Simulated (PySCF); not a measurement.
# GaH₅OSi: NMR shifts and electronic excitations at several levels of theory, part 2 of 2

PySCF 2.14.0. Atoms count from 0. The steps go on from the part before.

## Step 10: Excited states and response: HF/def2-SVPD

Job settings and geometry (Å):

```
{"job": {"kind": "uv", "xc": "HF", "basis": "def2-SVPD", "ip": true}, "charge": 0, "multiplicity": 1}
Si     1.445705    -0.374086     0.324795
O     -0.002743    -0.400818    -0.470351
Ga    -1.580315     0.436857    -0.529703
H      2.565290    -0.487465    -0.658011
H      1.622419     0.899106     1.097444
H      1.535661    -1.518206     1.283983
H     -2.534002    -0.088932    -1.643497
H     -1.793092     1.571249     0.525473
```

Method: TDDFT HF/def2-SVPD, vertical, gas phase, core orbitals frozen in the response.

The log of the run:

```text
final grid: 63288 points
cycle   1  E = -2289.5239947838  dE = -7.283e-01  |g| = 6.209e-01  |ddm| = 3.089e+00
cycle   2  E = -2289.5753254715  dE = -5.133e-02  |g| = 4.668e-01  |ddm| = 1.271e+00
cycle   3  E = -2289.6163362274  dE = -4.101e-02  |g| = 5.018e-02  |ddm| = 4.636e-01
cycle   4  E = -2289.6174334542  dE = -1.097e-03  |g| = 8.406e-03  |ddm| = 1.818e-01
cycle   5  E = -2289.6174562292  dE = -2.278e-05  |g| = 3.129e-03  |ddm| = 2.693e-02
cycle   6  E = -2289.6174585518  dE = -2.323e-06  |g| = 8.357e-04  |ddm| = 7.149e-03
cycle   7  E = -2289.6174588353  dE = -2.835e-07  |g| = 2.047e-04  |ddm| = 2.489e-03
cycle   8  E = -2289.6174588594  dE = -2.411e-08  |g| = 4.723e-05  |ddm| = 6.808e-04
cycle   9  E = -2289.6174588611  dE = -1.704e-09  |g| = 1.016e-05  |ddm| = 1.783e-04
cycle  10  E = -2289.6174588612  dE = -7.685e-11  |g| = 2.510e-06  |ddm| = 3.602e-05
converged SCF energy = -2289.6174588612

Static polarisability (au): isotropic 53.740, principal 47.242 53.628 60.352

Singlet excitations
state   eV       nm        f      main configurations
  1   6.6465    186.5   0.00015   H->L 0.78, H-2->L 0.17
  2   8.4160    147.3   0.03687   H-2->L 0.44, H-3->L 0.21, H->L 0.08
  3   8.4509    146.7   0.00434   H->L+2 0.39, H->L+3 0.16
  4   8.5620    144.8   0.00596   H-1->L+2 0.24, H-1->L+3 0.23, H-1->L+7 0.12
  5   8.6740    142.9   0.06335   H-1->L 0.56, H-4->L 0.14
  6   9.0284    137.3   0.02713   H-2->L+2 0.29, H->L+1 0.19, H->L+2 0.19
  7   9.1887    134.9   0.23656   H->L+1 0.41, H-2->L+1 0.17, H->L+4 0.09
  8   9.5274    130.1   0.06853   H-3->L 0.46, H-5->L 0.11
  9   9.6099    129.0   0.09417   H-1->L+3 0.43, H-1->L+1 0.17, H-1->L+2 0.12
 10   9.6327    128.7   0.09222   H->L+4 0.34, H-2->L+3 0.20, H-3->L 0.09

Triplet excitations (Tamm-Dancoff, eV): 5.8707 7.2884 7.5245 7.7904
Vertical ionisation energy (delta-SCF) = 9.8264 eV
```

It took 13 s on 1 thread of Arm Neoverse V2, shared host; peak memory 0.55 GiB.

Frontier orbitals and where they lie:

```csv
orbital,eV,atoms
HOMO−3,-14.13,"Ga2 30 %, O1 24 %, H6 17 %"
HOMO−2,-12.37,"Si0 24 %, H4 17 %, Ga2 16 %"
HOMO−1,-12.02,"Si0 30 %, O1 28 %, H5 25 %"
HOMO,-11.70,"Ga2 24 %, O1 23 %, H7 19 %"
LUMO,1.27,"Ga2 65 %, O1 13 %, H7 10 %"
LUMO+1,1.57,"Ga2 86 %, Si0 4 %"
LUMO+2,2.45,"Ga2 48 %, Si0 26 %, O1 8 %"
```

With each of the 10 states as a Gaussian band of 0.4 eV half-width at 1/e, the curve within the window shown has maxima at 133 nm (ε 16,000) L/(mol cm). Beyond the last state computed it falls off for lack of states. The curve at chosen wavelengths:

nm, ε (L/mol/cm) and a bar:
```
      125       5417 ###########
      128      11506 ######################
      131      15411 ##############################
      135      14860 #############################
      138      11441 ######################
      141       7964 ################
      144       5745 ###########
      147       4161 ########
      151       2173 ####
      154       1044 ##
      157        402 #
      160        126 
      163         32 
      167          4 
      170          1 
      173          1 
      176          2 
      179          4 
      183          5 
      186          6 
      189          6 
      192          5 
      195          4 
      199          2 
      202          1 
      205          1
```

Further results of this job:

```csv
property,computed
dipole moment (D),1.54
polarisability (Å³),7.96
HOMO–LUMO gap (eV),12.97
−ε(HOMO) (eV),11.70
```

## Step 11: TDDFT and polarisability: LDA/def2-SVPD

Settings changed since step 10:

```diff
@@ -1,2 +1,2 @@
-{"job": {"kind": "uv", "xc": "HF", "basis": "def2-SVPD", "ip": true}, "charge": 0, "multiplicity": 1}
+{"job": {"kind": "uv", "xc": "LDA", "basis": "def2-SVPD", "ip": true}, "charge": 0, "multiplicity": 1}
 Si     1.445705    -0.374086     0.324795
```

Method: TDDFT LDA/def2-SVPD, vertical, gas phase, core orbitals frozen in the response.

The log of the run:

```text
coarse grid: 31368 points
cycle   1  E = -2287.2641129617  dE = -3.557e-01  |g| = 1.137e+00  |ddm| = 3.520e+00
cycle   2  E = -2284.8266729754  dE =  2.437e+00  |g| = 3.225e+00  |ddm| = 6.197e+00
cycle   3  E = -2287.3948913296  dE = -2.568e+00  |g| = 5.974e-01  |ddm| = 5.320e+00
cycle   4  E = -2287.4621253243  dE = -6.723e-02  |g| = 1.910e-01  |ddm| = 8.494e-01
cycle   5  E = -2287.4662111100  dE = -4.086e-03  |g| = 5.231e-02  |ddm| = 3.013e-01
cycle   6  E = -2287.4671094123  dE = -8.983e-04  |g| = 1.380e-02  |ddm| = 1.029e-01
cycle   7  E = -2287.4671535227  dE = -4.411e-05  |g| = 3.557e-03  |ddm| = 1.906e-02
cycle   8  E = -2287.4671562979  dE = -2.775e-06  |g| = 7.147e-04  |ddm| = 5.431e-03
final grid: 63288 points
cycle   9  E = -2287.4671108473  dE =  5.981e-07  |g| = 1.879e-03  |ddm| = 3.998e-03
cycle  10  E = -2287.4671056191  dE =  5.228e-06  |g| = 5.449e-03  |ddm| = 7.797e-03
cycle  11  E = -2287.4671115761  dE = -5.957e-06  |g| = 9.176e-05  |ddm| = 5.804e-03
cycle  12  E = -2287.4671115793  dE = -3.252e-09  |g| = 1.756e-05  |ddm| = 2.058e-04
cycle  13  E = -2287.4671115794  dE = -4.547e-11  |g| = 3.092e-06  |ddm| = 2.278e-05
converged SCF energy = -2287.4671115794

Static polarisability (au): isotropic 65.238, principal 53.363 63.341 79.010

Singlet excitations
state   eV       nm        f      main configurations
  1   4.5490    272.6   0.00060   H->L 0.99
  2   5.0281    246.6   0.06337   H-1->L 0.96
  3   5.4677    226.8   0.00112   H-2->L 0.99
  4   6.0079    206.4   0.01107   H->L+1 0.95
  5   6.2175    199.4   0.00402   H-1->L+1 0.99
  6   6.6364    186.8   0.03928   H->L+2 0.75, H-2->L+1 0.21
  7   6.8186    181.8   0.00188   H-4->L 0.81, H-1->L+2 0.12
  8   6.8538    180.9   0.00413   H-1->L+2 0.86, H-4->L 0.09
  9   6.8967    179.8   0.03328   H-2->L+1 0.69, H->L+2 0.13
 10   6.9595    178.2   0.04401   H-3->L 0.87

Triplet excitations (Tamm-Dancoff, eV): 4.3814 4.6118 5.2003 5.6510
Vertical ionisation energy (delta-SCF) = 10.5224 eV
Vertical electron affinity (delta-SCF) = -0.0127 eV
```

Wall time 42 s (1 thread of Arm Neoverse V2, shared host); peak memory 0.48 GiB.

In short: HOMO -7.00 eV, LUMO -2.53 eV; lowest singlet 4.55 eV.

## Step 12: Excited states and response: PBE/def2-SVPD

Settings changed since step 11:

```diff
@@ -1,2 +1,2 @@
-{"job": {"kind": "uv", "xc": "LDA", "basis": "def2-SVPD", "ip": true}, "charge": 0, "multiplicity": 1}
+{"job": {"kind": "uv", "xc": "PBE", "basis": "def2-SVPD", "ip": true}, "charge": 0, "multiplicity": 1}
 Si     1.445705    -0.374086     0.324795
```

With the program's defaults for keys left out, this is: TDDFT PBE/def2-SVPD, vertical, gas phase, core orbitals frozen in the response.

The log of the run:

```text
coarse grid: 31368 points
cycle   1  E = -2291.4834274719  dE = -3.619e-01  |g| = 1.120e+00  |ddm| = 3.481e+00
cycle   2  E = -2289.0918914541  dE =  2.392e+00  |g| = 3.174e+00  |ddm| = 5.974e+00
cycle   3  E = -2291.6243665141  dE = -2.532e+00  |g| = 5.528e-01  |ddm| = 5.042e+00
cycle   4  E = -2291.6834186219  dE = -5.905e-02  |g| = 2.051e-01  |ddm| = 8.280e-01
cycle   5  E = -2291.6881425132  dE = -4.724e-03  |g| = 4.959e-02  |ddm| = 2.854e-01
cycle   6  E = -2291.6889422249  dE = -7.997e-04  |g| = 1.223e-02  |ddm| = 9.356e-02
cycle   7  E = -2291.6889777373  dE = -3.551e-05  |g| = 2.987e-03  |ddm| = 1.668e-02
cycle   8  E = -2291.6889797110  dE = -1.974e-06  |g| = 6.020e-04  |ddm| = 4.803e-03
final grid: 63288 points
cycle   9  E = -2291.6889451424  dE =  4.016e-07  |g| = 1.555e-03  |ddm| = 3.769e-03
cycle  10  E = -2291.6889417809  dE =  3.361e-06  |g| = 4.356e-03  |ddm| = 5.892e-03
cycle  11  E = -2291.6889456517  dE = -3.871e-06  |g| = 1.270e-04  |ddm| = 4.353e-03
cycle  12  E = -2291.6889456552  dE = -3.447e-09  |g| = 2.583e-05  |ddm| = 2.167e-04
cycle  13  E = -2291.6889456553  dE = -1.355e-10  |g| = 2.062e-06  |ddm| = 3.684e-05
converged SCF energy = -2291.6889456553

Static polarisability (au): isotropic 63.671, principal 52.298 61.664 77.050

Singlet excitations
state   eV       nm        f      main configurations
  1   4.6995    263.8   0.00057   H->L 0.99
  2   5.1834    239.2   0.06387   H-1->L 0.96
  3   5.6516    219.4   0.00104   H-2->L 0.99
  4   6.1244    202.4   0.01389   H->L+1 0.95
  5   6.3153    196.3   0.00549   H-1->L+1 0.99
  6   6.7164    184.6   0.04400   H->L+2 0.84, H-2->L+1 0.10
  7   6.9024    179.6   0.00068   H-4->L 0.58, H-1->L+2 0.38
  8   6.9217    179.1   0.00540   H-1->L+2 0.60, H-4->L 0.34
  9   7.0109    176.8   0.03448   H-3->L 0.74, H-2->L+1 0.16
 10   7.0295    176.4   0.02898   H-2->L+1 0.56, H-3->L 0.16, H->L+3 0.14

Triplet excitations (Tamm-Dancoff, eV): 4.5043 4.7245 5.3422 5.7123
Vertical ionisation energy (delta-SCF) = 9.8387 eV
Vertical electron affinity (delta-SCF) = -0.1363 eV
```

It took 61 s on 1 thread of Arm Neoverse V2, shared host; peak memory 0.45 GiB.

Key values: HOMO -6.92 eV, LUMO -2.29 eV; lowest singlet 4.70 eV.

## Step 13: Comparing the runs: NMR shifts

Shifts (ppm), means over like atoms, with basis size and wall time:

```csv
run,H6,H3,Si0,O1,Ga2,functions,time
PBE0/6-31G*,6.24,5.42,-10.1,96.1,308,74,4.7 s
PBE0/def2-SVP,5.66,5.21,-42.4,108.3,338,89,4.8 s
PBE0/def2-TZVP,5.74,5.49,-39.3,106.5,354,146,9.9 s
PBE0/cc-pVDZ,5.77,5.19,-31.5,107.9,321,84,5.4 s
PBE0/cc-pVTZ,5.60,5.29,-32.3,102.6,338,177,13 s
PBE0/aug-cc-pVDZ,5.85,5.40,-32.6,98.2,307,131,9 s
PBE0/pcSseg-0,6.38,5.82,-60.9,79.9,401,57,3.1 s
```

## Step 14: Run by run: electronic excitations

Excitations and ground-state properties, with basis size and wall time:

```csv
run,lowest singlet (eV),brightest (eV),f,gap (eV),α (Å³),μ (D),functions,time
HF/def2-SVPD,6.65,9.19,0.237,12.97,7.96,1.54,125,13 s
LDA/def2-SVPD,4.55,5.03,0.063,4.47,9.67,1.28,125,42 s
PBE/def2-SVPD,4.70,5.18,0.064,4.64,9.44,1.29,125,61 s
```

## Step 15: What came out

This closing draws on all 2 parts.

| quantity | value |
| --- | --- |
| point group | C1 |
| rotational constants (main isotopes) | 36.21, 2.03, 1.97 GHz |
| 1H shifts against TMS (PBE0/6-31G*, means over atoms taken as alike) | 6.24, 5.42 ppm |
| 29Si shifts against TMS (PBE0/6-31G*) | -10.1 ppm |
| 17O shifts against H2O (PBE0/6-31G*) | 96.1 ppm |
| 71Ga shifts against GaH4- (PBE0/6-31G*) | 308 ppm |
| lowest singlet (HF/def2-SVPD) | 6.65 eV (187 nm), f = 0.000 |
| brightest single state of those computed | state 7, 9.19 eV, f = 0.237 |
| lowest triplet | 5.87 eV |
| vertical ionisation energy (ΔSCF) | 9.83 eV |
| range of the shift of Ga2 | 307 to 401 ppm |
| range of the lowest singlet | 4.55 to 6.65 eV |

Single values in the summary come from the first run of each kind that ended normally (PBE0/6-31G*; HF/def2-SVPD), which need not be the best level. Relaxing lowered the energy by 0.188 eV in 12 steps; the close pair that moved most is Si0–H5, from 1.437 to 1.496 Å. No frequency check was run at this level, so the end point may be a saddle. The first singlet state (HOMO→LUMO 0.78, HOMO−2→LUMO 0.17) lies at 6.65 eV and is dark; of the 10 states computed, the strongest absorption comes from state 7 at 9.19 eV. The lowest triplet lies 0.78 eV below the lowest singlet (triplets in Tamm-Dancoff, singlets in full TDDFT). At HF/def2-SVPD, the highest states lie near or above the ionisation energy, where they hang on the basis. ΔSCF puts the ionisation energy at 9.83 eV, 1.87 eV below −ε(HOMO). In ppm, Ga2 moves most: its shift spreads over 93 ppm, from 307 (PBE0/aug-cc-pVDZ) to 401 (PBE0/pcSseg-0). Part of that comes from the computed reference. The lowest singlet runs from 4.55 eV (LDA/def2-SVPD) to 6.65 eV (HF/def2-SVPD), while the orbital gap spans 4.47 to 12.97 eV: the excitation energy moves far less from run to run than the orbital gap does. The lowest state need not be the same one in every run. The runs solved for a few states only, so the brightest column depends on that window. Spin-orbit coupling is left out, which matters for shieldings and couplings at and beside the heavy atoms.
